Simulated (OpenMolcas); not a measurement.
# C2H3BrO (acetyl bromide): UM06/ANO-R1 (DKH3, scramble 0.2)

Wanted: energy and gradient of C2H3BrO (acetyl bromide). 

Program for the calculation: OpenMolcas 26.06.

3 further runs of the same task are left out: 3 set aside as unsound or not needed.

## (1) The system as given

C2H3BrO has 7 atoms, charge 0, and is taken as a singlet. As SMILES, `CC(=O)Br`. The C2–Br4 distance was set to 4.959 Å, away from the relaxed value. At this shape a bond of the SMILES string is far longer than usual.

Bond lengths: C1–C2 1.480 Å, C2–O3 1.177 Å, C1–H5 1.088 Å, C1–H6 1.089 Å, C1–H7 1.089 Å. Angles: C1–C2–O3 130.6°, C2–C1–H5 109.9°, C2–C1–H6 109.6°, C2–C1–H7 109.6°, H5–C1–H6 110.1°, H5–C1–H7 110.1°, H6–C1–H7 107.5°.

## (2) Energy and gradient at UM06/ANO-R1 (DKH3, scramble 0.2)

struct.xyz reads:

```xyz
7

C      0.984031     1.067672     3.081511
C      0.325941    -0.246098     2.905011
O      0.047461    -1.075128     3.693421
Br    -0.787480    -1.047570    -1.860970
H      1.222231     1.223882     4.131871
H      0.323851     1.857472     2.725331
H      1.892281     1.105052     2.481311
```

job.inp reads:

```
* C2H3BrO Kohn-Sham DFT
>>> EXPORT MOLCAS_PRINT=2

&GATEWAY
 Coord=struct.xyz
 Basis=ANO-R1
 Group=NoSym

&SEWARD
 Relativistic=R03O02
 Expert

&SCF
 UHF
 KSDFT=M06
 Scramble=0.2
 PrOrbitals=0

&ALASKA
```

Command:

```console
export MOLCAS_MEM=1860
pymolcas job.inp > job.log
```

Output:

```text
--- Start Module: gateway ---
[...]
--- Stop Module: gateway /rc=_RC_ALL_IS_WELL_ ---
[...]
 ###    WARNING:  EXPERT option is ON!                                       ###
 ###############################################################################
               SEWARD will generate:
[...]
      Basis functions           96
[...]
--- Start Module: scf ---
[...]
       Convergence after 129 Iterations
[...]
::    Total KS-DFT energy                           -2759.4092098283
[...]
      Total spin, S                                     0.5387015608
[...]
      Total electronic charge=   58.000000
      Total            charge=   -0.000000
[...]
      Dipole Moment (debye):
      Origin of the operator (angstrom)=   -0.3461   -0.7036   -0.0536
                   X=  1.9758E+00               Y=  3.0287E+00               Z=  3.4093E+00           Total=  4.9699E+00
      Quadrupole Moment (debye*angstrom):
[...]
--- Stop Module: scf /rc=_RC_ALL_IS_WELL_ ---
[...]
--- Start Module: alaska ---
[...]
 *              Molecular gradients               *
 **************************************************
  Irreducible representation: a
 ------------------------------------------------------------------------------------------
                              X                       Y                       Z
 ------------------------------------------------------------------------------------------
  C1               -3.12749457565076E-03   -8.04018986151345E-03    5.17441011269471E-03
  C2                6.51241980005834E-03    3.05362160893763E-02   -5.38392670641272E-02
  O3               -1.55710895714840E-02   -4.82808677055040E-02    5.02289497643673E-02
  BR4              -1.19493917523239E-03   -1.26141318435247E-03   -3.84761426275748E-03
  H5                6.15353060286283E-03    5.24000023484361E-03    2.33939730655575E-02
  H6               -1.62027682107309E-02    2.04046005820873E-02   -7.45912335486532E-03
  H7                2.34303411301644E-02    1.40165384507418E-03   -1.36513282608841E-02
 ------------------------------------------------------------------------------------------
--- Stop Module: alaska /rc=_RC_ALL_IS_WELL_ ---
[...]
```

Wall time 3.1 min (1 thread of Intel Xeon Platinum 8488C (Sapphire Rapids), shared host); peak memory 0.58 GiB.

## (3) Outcome

Level: UM06/ANO-R1 (DKH3, scramble 0.2).

| quantity | value |
| --- | --- |
| total energy | -2759.40921 Eh |
| dipole moment | 4.97 D |
| HOMO energy | -5.85 eV |
| LUMO energy | -4.89 eV |
| HOMO–LUMO gap | 0.96 eV |
| ⟨S²⟩ | 0.829 |

In words: This program's gradients are faulty for this kind of reference, so any forces in the log can't be trusted; the energy can. ⟨S²⟩ is 0.83 where a pure singlet has 0.00: the reference is spin-contaminated. Mulliken charges run from -0.18 on O3 to +0.22 on C2; they depend strongly on the basis.
